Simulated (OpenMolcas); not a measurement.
**Fe²⁺ among point charges: CASSCF and CASPT2 levels and susceptibility**

How does a field of 3 point charges split the states of Fe²⁺, and what χT follows?

Program: OpenMolcas 26.06. Level of theory: state-averaged CASSCF and CASPT2, spin-orbit coupling by RASSI with atomic mean-field integrals. These are calculated values, not measurements, unless marked.

## 1. What is computed

| Item | Value |
| --- | --- |
| Species | Fe²⁺ (iron, Z = 26, 24 electrons) |
| Basis | ANO-RCC-VTZP [6s5p3d2f1g], 59 functions |
| Scalar Hamiltonian | DKH2, point nucleus |
| Inactive shells | 1s 2s 2p 3s 3p |
| Active space | 6 electrons in 5 orbitals (3d) |
| Some configurations of this space | 3d⁶ |
| Orbitals | optimised for each spin and parity, averaged over all roots |

The outer shells:

3d6
```
3d [↑↓][↑ ][↑ ][↑ ][↑ ]
```

The ion sits among 3 point charges of -1.5 e arranged as a planar triangle (D3h), 1.57 Å from the ion.

The work runs as a chain of OpenMolcas steps in one folder; each step below is one input file. Labels, J, g values, rates, χT and fits are worked out afterwards by a script from the matrices that RASSI stores.

## 2. GATEWAY and SEWARD: basis and integrals

Input file a.inp:

```
&GATEWAY
Coord
1

Fe 0.0 0.0 0.0
Basis=ANO-RCC-VTZP
Group=NoSym
NoMove
AngMom=0.0 0.0 0.0
AMFI
XField
3 Angstrom 0
1.570000 0.000000 0.000000 -1.500000
-0.785000 1.359660 0.000000 -1.500000
-0.785000 -1.359660 0.000000 -1.500000
&SEWARD
```

Launch:

```console
> OMP_NUM_THREADS=1 MOLCAS_MEM=1689 MOLCAS_PROJECT=a pymolcas a.inp > a.log
```

Log:

```text
Basis set label: FE.ANO-RCC...6S5P3D2F1G.

      Electronic valence basis set:
      ------------------
      Associated Effective Charge  26.000000 au
      Associated Actual Charge     26.000000 au
      Nuclear Model: Point charge

      Shell  nPrim  nBasis  Cartesian Spherical Contaminant
         s      21       6        X
         p      15       5        X
         d      10       3                 X
         f       6       2                 X
         g       4       1                 X
                  Relativistic Douglas-Kroll-Hess integrals:
                    - DKH order of Hamiltonian: 2
                    - DKH order of Properties : 0
                  Atomic mean-field integrals
```

## 3. Reference wave functions, quintets, 5 roots

Input file a.inp:

```
&RASSCF
FileOrb=start.orb
Symmetry=1
Spin=5
nActEl=6 0 0
Inactive=9
Ras2=5
CIRoot=5 5 1
SDav=5
CIMx=300
Iter=120 100
PrWF=0.3
OrbListing=Nothing
MaxOrb=0
>>> COPY $Project.JobIph JOB001
```

start.orb holds the contracted functions of the basis, ordered by shell, or the orbitals of the step before.

Log (excerpt; [...] marks lines left out):

```text
[...]
      Number of active orbitals                  5
[...]
      Spin quantum number                      2.0
[...]
      Active orbitals                            5
[...]
      Number of CSFs                             5
      Number of root(s) required                 5
[...]
      Convergence after 17 iterations
[...]
      Natural orbitals and occupation numbers for root  1
      sym 1:   2.000000   1.000000   1.000000   1.000000   1.000000
      Natural orbitals and occupation numbers for root  2
      sym 1:   1.000000   2.000000   1.000000   1.000000   1.000000
      Natural orbitals and occupation numbers for root  3
      sym 1:   1.000000   1.000000   1.000000   2.000000   1.000000
::    RASSCF root number  1 Total energy:  -1273.66297793
::    RASSCF root number  2 Total energy:  -1273.63256531
::    RASSCF root number  3 Total energy:  -1273.63256531
::    RASSCF root number  4 Total energy:  -1273.57408496
::    RASSCF root number  5 Total energy:  -1273.57408496
```

## 4. Reference wave functions, triplets, 45 roots

Input file a.inp:

```
&RASSCF
FileOrb=start.orb
Symmetry=1
Spin=3
nActEl=6 0 0
Inactive=9
Ras2=5
CIRoot=45 45 1
SDav=45
CIMx=300
Iter=120 100
PrWF=0.3
OrbListing=Nothing
MaxOrb=0
>>> COPY $Project.JobIph JOB002
```

Launch:

```console
> OMP_NUM_THREADS=1 MOLCAS_MEM=1689 MOLCAS_PROJECT=a pymolcas a.inp > a.log
```

Log (excerpt; [...] marks lines left out):

```text
[...]
      Number of active orbitals                  5
[...]
      Spin quantum number                      1.0
[...]
      Active orbitals                            5
[...]
      Number of CSFs                            45
      Number of root(s) required                45
[...]
      Convergence after 17 iterations
[...]
      Natural orbitals and occupation numbers for root  1
      sym 1:   0.758996   1.823176   1.329415   1.329416   0.758996
      Natural orbitals and occupation numbers for root  2
      sym 1:   0.757992   1.816295   1.333861   1.333861   0.757992
      Natural orbitals and occupation numbers for root  3
      sym 1:   1.981622   1.009182   1.000220   0.999788   1.009187
::    RASSCF root number  1 Total energy:  -1273.55707841
::    RASSCF root number  2 Total energy:  -1273.55689864
::    RASSCF root number  3 Total energy:  -1273.55040146
[...]
::    RASSCF root number 27 Total energy:  -1273.46439269
::    RASSCF root number 28 Total energy:  -1273.46425238
::    RASSCF root number 29 Total energy:  -1273.45964561
::    RASSCF root number 30 Total energy:  -1273.45964561
```

## 5. Reference wave functions, singlets, 50 roots

Input file a.inp:

```
&RASSCF
FileOrb=start.orb
Symmetry=1
Spin=1
nActEl=6 0 0
Inactive=9
Ras2=5
CIRoot=50 50 1
SDav=50
CIMx=300
Iter=120 100
PrWF=0.3
OrbListing=Nothing
MaxOrb=0
>>> COPY $Project.JobIph JOB003
```

Log (excerpt; [...] marks lines left out):

```text
[...]
      Number of active orbitals                  5
[...]
      Spin quantum number                      0.0
[...]
      Active orbitals                            5
[...]
      Number of CSFs                            50
      Number of root(s) required                50
[...]
      Convergence after 15 iterations
[...]
      Natural orbitals and occupation numbers for root  1
      sym 1:   0.999766   1.999867   1.000300   1.000301   0.999766
      Natural orbitals and occupation numbers for root  2
      sym 1:   1.000002   1.999996   1.000000   1.000000   1.000002
      Natural orbitals and occupation numbers for root  3
      sym 1:   0.775672   1.784352   1.332152   1.332152   0.775672
::    RASSCF root number  1 Total energy:  -1273.50960384
::    RASSCF root number  2 Total energy:  -1273.50959089
::    RASSCF root number  3 Total energy:  -1273.49818736
[...]
::    RASSCF root number 27 Total energy:  -1273.42636470
::    RASSCF root number 28 Total energy:  -1273.42481528
::    RASSCF root number 29 Total energy:  -1273.42481527
::    RASSCF root number 30 Total energy:  -1273.38472463
```

## 6. State interaction with spin-orbit coupling

Input file a.inp:

```
&RASSI
NrOfJobIphs=3 5 45 50
1 2 3 4 5
1 2 3 4 5 6 7 8 9 10 11 12 13 14 15 16 17 18 19 20 21 22 23 24 25 26 27
28 29 30 31 32 33 34 35 36 37 38 39 40 41 42 43 44 45
1 2 3 4 5 6 7 8 9 10 11 12 13 14 15 16 17 18 19 20 21 22 23 24 25 26 27
28 29 30 31 32 33 34 35 36 37 38 39 40 41 42 43 44 45 46 47 48 49 50
IphNames
JOB001
JOB002
JOB003
EJob
SpinOrbit
DIPRint=1.0
SOCoupling=1000.0
Subsets=2
Property=9
'ANGMOM' 1 'ANGMOM' 2 'ANGMOM' 3 'MLTPL  1' 1 'MLTPL  1' 2 'MLTPL  1' 3
'AMFI' 1 'AMFI' 2 'AMFI' 3
SOProperty=3
'ANGMOM' 1 'ANGMOM' 2 'ANGMOM' 3
```

Log (excerpt; [...] marks lines left out):

```text
SPIN-FREE ENERGIES:
  (Shifted by EMIN (a.u.) =      -1273.6629779293)
 SF State       Relative EMIN(au)   Rel lowest level(eV)    D:o, cm**(-1)      L_eff
     1             0.0000000000        0.0000000000              0.0000         1.9
     2             0.0304126185        0.8275695094           6674.7982         1.9
     3             0.0304126185        0.8275695094           6674.7982         1.9
     4             0.0888929666        2.4189008490          19509.7511         2.0
     5             0.0888929691        2.4189009164          19509.7516         2.0
     6             0.1058995238        2.8816728452          23242.2589         4.4
     7             0.1060792930        2.8865646145          23281.7137         4.4
     8             0.1125764645        3.0633616578          24707.6780         4.6
     9             0.1125764645        3.0633616578          24707.6780         4.6
    10             0.1170786223        3.1858716119          25695.7875         4.0
[...]
Eigenvalues of complex Hamiltonian:
   -----------------------------------
  (Shifted by EMIN (a.u.) =      -1273.6629779293)
 SO State       Relative EMIN(au)   Rel lowest level(eV)    D:o, cm**(-1)     J-value
     1            -0.0002328439        0.0000000000              0.0000         3.1
     2            -0.0002033210        0.0008033567              6.4795         2.9
     3            -0.0002033210        0.0008033568              6.4795         2.9
     4            -0.0001150328        0.0032058035             25.8565         2.3
     5            -0.0001150328        0.0032058035             25.8565         2.3
     6             0.0293427441        0.8047927467           6491.0913         2.2
     7             0.0293427444        0.8047927543           6491.0913         2.2
     8             0.0298319899        0.8181058043           6598.4683         2.6
     9             0.0298319899        0.8181058043           6598.4683         2.6
    10             0.0303260743        0.8315505249           6706.9073         2.8
    11             0.0303260743        0.8315505250           6706.9073         2.8
[...]
```

Time for these steps: 28 s (1 thread, shared host).

States without spin-orbit coupling:

| state | degeneracy | E (cm-1) | free-ion L (%) |
| --- | --- | --- | --- |
| 5A1 | 1 | 0 | D (100) |
| 5E | 2 | 6675 | D (100) |
| 5E | 2 | 19510 | D (100) |
| 3A2 | 1 | 23242 | H (60) |
| 3A1 | 1 | 23282 | H (60) |
| 3E | 2 | 24708 | H (72) |
| 3E | 2 | 25696 | G (38) |
| 3E | 2 | 25928 | G (35) |
| 3E | 2 | 28195 | H (100) |
| 3E | 2 | 28347 | F (54) |
| 3A2 | 1 | 28538 | F (52) |
| 3E | 2 | 30080 | H (61) |
| 3A1 | 1 | 31161 | G (75) |
| 3E | 2 | 32566 | P (86) |
| 3A2 | 1 | 33512 | H (83) |
| 1A1 | 1 | 33662 | I (100) |
| 1A2 | 1 | 33665 | I (100) |
| 3A2 | 1 | 34349 | F (87) |
| 3A1 | 1 | 34439 | F (88) |
| 1A1 | 1 | 36167 | G (64) |
| 1E | 2 | 36988 | G (66) |
| 1E | 2 | 37848 | I (100) |
| 1E | 2 | 38448 | G (44) |
| 3A2 | 1 | 38770 | F (48) |

With spin-orbit coupling:

| E (cm-1) | Degeneracy | Label | 2S+1 | g |
| --- | --- | --- | --- | --- |
| 0.0 | 1 | A1 | 5 |  |
| 6.5 | 2 | E | 5 | 0.00 0.00 4.00 |
| 25.9 | 2 | E | 5 | 0.00 0.00 8.01 |
| 6491 | 2 |  | 5 | 0.00 0.00 10.01 |
| 6598 | 2 | E | 5 | 0.00 0.00 6.00 |
| 6707 | 2 | E | 5 | 0.00 0.00 2.01 |
| 6809 | 1 | A2 | 5 |  |
| 6824 | 1 | A1 | 5 |  |
| 6925 | 2 | E | 5 | 0.00 0.00 6.00 |
| 19089 | 2 | E | 5 | 0.00 0.00 11.96 |
| 19320 | 1 | A1 | 5 |  |
| 19320 | 1 | A2 | 5 |  |
| 19543 | 2 | E | 5 | 0.00 0.00 3.96 |
| 19758 | 2 | E | 5 | 0.00 0.00 0.05 |
| 19966 | 1 | A1 | 5 |  |
| 19966 | 1 | A2 | 5 |  |
| 23089 | 2 | E | 3 | 0.00 0.00 1.94 |
| 23176 | 1 | A1 | 3 |  |
| 23212 | 1 | A2 | 3 |  |
| 23392 | 2 | E | 3 | 0.00 0.00 9.81 |
| 24717 | 2 | E | 3 | 0.00 0.00 11.89 |
| 24773 | 2 | E | 3 | 0.00 0.00 7.97 |
| 24774 | 1 | A1 | 3 |  |
| 24777 | 1 | A2 | 3 |  |

The table of states holds 24 of 67 computed; the rest, higher up, is left out. Labels of spin-orbit levels are those of the rotation subgroup (D3 for D3h). Principal g values are given for doublets only; a zero marks a field direction without first-order Zeeman splitting.

Powder χT (cm³ K/mol): 1.37 at 2 K, 2.46 at 5 K, 2.89 at 10 K, 3.09 at 20 K, 3.18 at 50 K, 3.19 at 100 K, 3.20 at 150 K, 3.21 at 200 K, 3.21 at 250 K, 3.22 at 300 K.

Orbitals of the lowest block (energies include the constant potential of the surroundings):

| shell | space | energy (hartree) | mean occupation | ⟨r²⟩ (bohr²) |
| --- | --- | --- | --- | --- |
| 1s | inactive | -262.9234 | 2.000 | 0.00455 |
| 2s | inactive | -31.6836 | 2.000 | 0.0831 |
| 2p | inactive | -26.7545 | 6.000 | 0.0677 |
| 3s | inactive | -3.4822 | 2.000 | 0.758 |
| 3p | inactive | -1.9934 | 6.000 | 0.868 |
| 3d | RAS2 |  | 6.000 | 1.90 |

## 7. CASPT2: IPEA 0.25, imaginary shift 0.1 (closed shells correlated: 3s 3p)

Input file a.inp:

```
>>> COPY JOB001 $Project.JobIph
&CASPT2
Multistate=5 1 2 3 4 5
NoMult
Frozen=5
IPEA=0.25
Imaginary=0.1
MaxIter=60
WThr=0.0 0.3 0.05
PrWF=0.5
NoMix
>>> COPY JOB002 $Project.JobIph
&CASPT2
Multistate=45 1 2 3 4 5 6 7 8 9 10 11 12 13 14 15 16 17 18 19 20 21 22
23 24 25 26 27 28 29 30 31 32 33 34 35 36 37 38 39 40 41 42 43 44 45
NoMult
Frozen=5
IPEA=0.25
Imaginary=0.1
MaxIter=60
WThr=0.0 0.3 0.05
PrWF=0.5
NoMix
>>> COPY JOB003 $Project.JobIph
&CASPT2
Multistate=50 1 2 3 4 5 6 7 8 9 10 11 12 13 14 15 16 17 18 19 20 21 22
23 24 25 26 27 28 29 30 31 32 33 34 35 36 37 38 39 40 41 42 43 44 45 46
47 48 49 50
NoMult
Frozen=5
IPEA=0.25
Imaginary=0.1
MaxIter=60
WThr=0.0 0.3 0.05
PrWF=0.5
NoMix
```

Log (excerpt; [...] marks lines left out):

```text
[...]
      Active orbitals                            5
[...]
      E2 (Variational):          -0.4836995323
      Total energy:           -1274.1466774616
[...]
::    CASPT2 Root  1     Total energy:  -1274.14667746
::    CASPT2 Root  2     Total energy:  -1274.10242540
[...]
::    CASPT2 Root 27     Total energy:  -1273.94015478
::    CASPT2 Root 28     Total energy:  -1273.93330321
::    CASPT2 Root 29     Total energy:  -1273.93331261
::    CASPT2 Root 30     Total energy:  -1273.89653950
```

Time for this run: 31 s (1 thread, shared host).

SS-CASPT2: lowest energy less the reference's lowest, -0.4837 hartree; reference weights 0.867 to 0.928.

Spin-free states, with their symmetry labels:

| state | degeneracy | E (cm-1) | free-ion L (%) |
| --- | --- | --- | --- |
| 5A1 | 1 | 0 | D (100) |
| 5E | 2 | 9712 | D (100) |
| 3A1 | 1 | 17977 | H (60) |
| 3A2 | 1 | 18051 | H (60) |
| 3E | 2 | 20665 | H (72) |
| 3E | 2 | 20684 | G (35) |
| 3A2 | 1 | 22102 | F (52) |
| 3E | 2 | 23020 | F (54) |
| 5E | 2 | 23247 | D (100) |
| 3A1 | 1 | 25921 | G (75) |
| 3E | 2 | 26118 | G (38) |
| 1A2 | 1 | 27520 | I (100) |
| 1A1 | 1 | 27571 | I (100) |
| 3E | 2 | 28560 | H (100) |
| 1A1 | 1 | 28993 | G (64) |
| 3E | 2 | 29433 | H (61) |
| 1A1 | 1 | 29586 | F (50) |
| 1A2 | 1 | 29607 | F (50) |
| 1E | 2 | 29911 | G (66) |
| 3E | 2 | 30414 | P (86) |
| 3A1 | 1 | 32214 | F (88) |
| 3A2 | 1 | 32221 | F (87) |
| 3A2 | 1 | 32463 | H (83) |
| 1E | 2 | 33303 | G (44) |

With spin-orbit coupling:

```json
{"E (cm-1)": "0", "Degeneracy": "1", "Label": "A1", "2S+1": "5", "g": ""}
{"E (cm-1)": "6", "Degeneracy": "2", "Label": "E", "2S+1": "5", "g": "0.00 0.00 4.00"}
{"E (cm-1)": "25", "Degeneracy": "2", "Label": "E", "2S+1": "5", "g": "0.00 0.00 8.01"}
{"E (cm-1)": "9520", "Degeneracy": "2", "Label": "", "2S+1": "5", "g": "0.00 0.00 10.00"}
{"E (cm-1)": "9620", "Degeneracy": "2", "Label": "E", "2S+1": "5", "g": "0.00 0.00 6.00"}
{"E (cm-1)": "9730", "Degeneracy": "2", "Label": "E", "2S+1": "5", "g": "0.00 0.00 2.00"}
{"E (cm-1)": "9840", "Degeneracy": "1", "Label": "A2", "2S+1": "5", "g": ""}
{"E (cm-1)": "9850", "Degeneracy": "1", "Label": "A1", "2S+1": "5", "g": ""}
{"E (cm-1)": "9950", "Degeneracy": "2", "Label": "E", "2S+1": "5", "g": "0.00 0.00 6.01"}
{"E (cm-1)": "17880", "Degeneracy": "2", "Label": "E", "2S+1": "3", "g": "0.00 0.00 1.76"}
{"E (cm-1)": "17950", "Degeneracy": "1", "Label": "A2", "2S+1": "3", "g": ""}
{"E (cm-1)": "18030", "Degeneracy": "1", "Label": "A1", "2S+1": "3", "g": ""}
{"E (cm-1)": "18170", "Degeneracy": "2", "Label": "E", "2S+1": "3", "g": "0.00 0.00 9.73"}
{"E (cm-1)": "20060", "Degeneracy": "1", "Label": "A1", "2S+1": "3", "g": ""}
{"E (cm-1)": "20210", "Degeneracy": "1", "Label": "A2", "2S+1": "3", "g": ""}
{"E (cm-1)": "20610", "Degeneracy": "2", "Label": "E", "2S+1": "3", "g": "0.00 0.00 2.05"}
{"E (cm-1)": "20690", "Degeneracy": "2", "Label": "E", "2S+1": "3", "g": "0.00 0.00 11.90"}
{"E (cm-1)": "20700", "Degeneracy": "1", "Label": "A1", "2S+1": "3", "g": ""}
{"E (cm-1)": "20700", "Degeneracy": "1", "Label": "A2", "2S+1": "3", "g": ""}
{"E (cm-1)": "20720", "Degeneracy": "2", "Label": "E", "2S+1": "3", "g": "0.00 0.00 7.92"}
{"E (cm-1)": "21210", "Degeneracy": "2", "Label": "E", "2S+1": "3", "g": "0.00 0.00 5.95"}
{"E (cm-1)": "22200", "Degeneracy": "2", "Label": "E", "2S+1": "3", "g": "0.00 0.00 3.90"}
{"E (cm-1)": "22200", "Degeneracy": "1", "Label": "A1", "2S+1": "3", "g": ""}
{"E (cm-1)": "22810", "Degeneracy": "2", "Label": "E", "2S+1": "5", "g": "0.00 0.00 11.95"}
```

Powder χT (cm³ K/mol): 1.37 at 2 K, 2.43 at 5 K, 2.84 at 10 K, 3.03 at 20 K, 3.12 at 50 K, 3.13 at 100 K, 3.14 at 150 K, 3.14 at 200 K, 3.15 at 250 K, 3.15 at 300 K.

## 8. The methods side by side

A. CASSCF
B. SS-CASPT2, IPEA 0.25, imaginary shift 0.1 (closed shells correlated: 3s 3p)

| method | ground state | first state of that spin (cm-1) | first gap with spin-orbit (cm-1) | χT at 300 K |
| --- | --- | --- | --- | --- |
| A | 5A1 | 5E 6675 | 6.5 | 3.22 |
| B | 5A1 | 5E 9712 | 6.3 | 3.15 |

## 9. What came out

```
                                            quantity                                                                        value
                                              method  SS-CASPT2, IPEA 0.25, imaginary shift 0.1 (closed shells correlated: 3s 3p)
                              spin-free ground state                                              5A1, 1-fold in its orbital part
first state of the same spin within the active space                                                              5E at 9710 cm⁻¹
                                        lowest level                                                                    1-fold A1
                                          next level                                                                     6.3 cm⁻¹
                                         χT at 300 K                                                               3.15 cm³ K/mol
                           effective moment at 300 K                                                                      5.02 μB
```

Cost by method:

| method | time of its own steps | time with the reference |
| --- | --- | --- |
| A. CASSCF | 28 s | 28 s |
| B. SS-CASPT2, IPEA 0.25, imaginary shift 0.1, +3s 3p | 31 s | 59 s |

Times are of one thread on a shared host.

What this shows: The spin-free ground state (5A1) comes to 100 % from free-ion D terms and keeps the highest spin of the shell. χT at 300 K is 3.15, against 3.01 cm³ K/mol for the spin alone; near agreement at one temperature doesn't show that the orbital moment is quenched. An active space of the d shell alone favours high spin; real ions in strong fields can be low spin. CASPT2 does not keep the components of a term degenerate, and the means are used. The field of point charges can differ much from that of real complexes. With metal d orbitals alone active, the gaps between spin states are rough; where two lie within a few thousand cm-1, their order is open. This is an electrostatic model: the charges have no orbitals.

Time and hardware: of two timed runs behind this, the shorter needed 28 s of wall time and the longer 31 s, on one thread (processor not recorded).
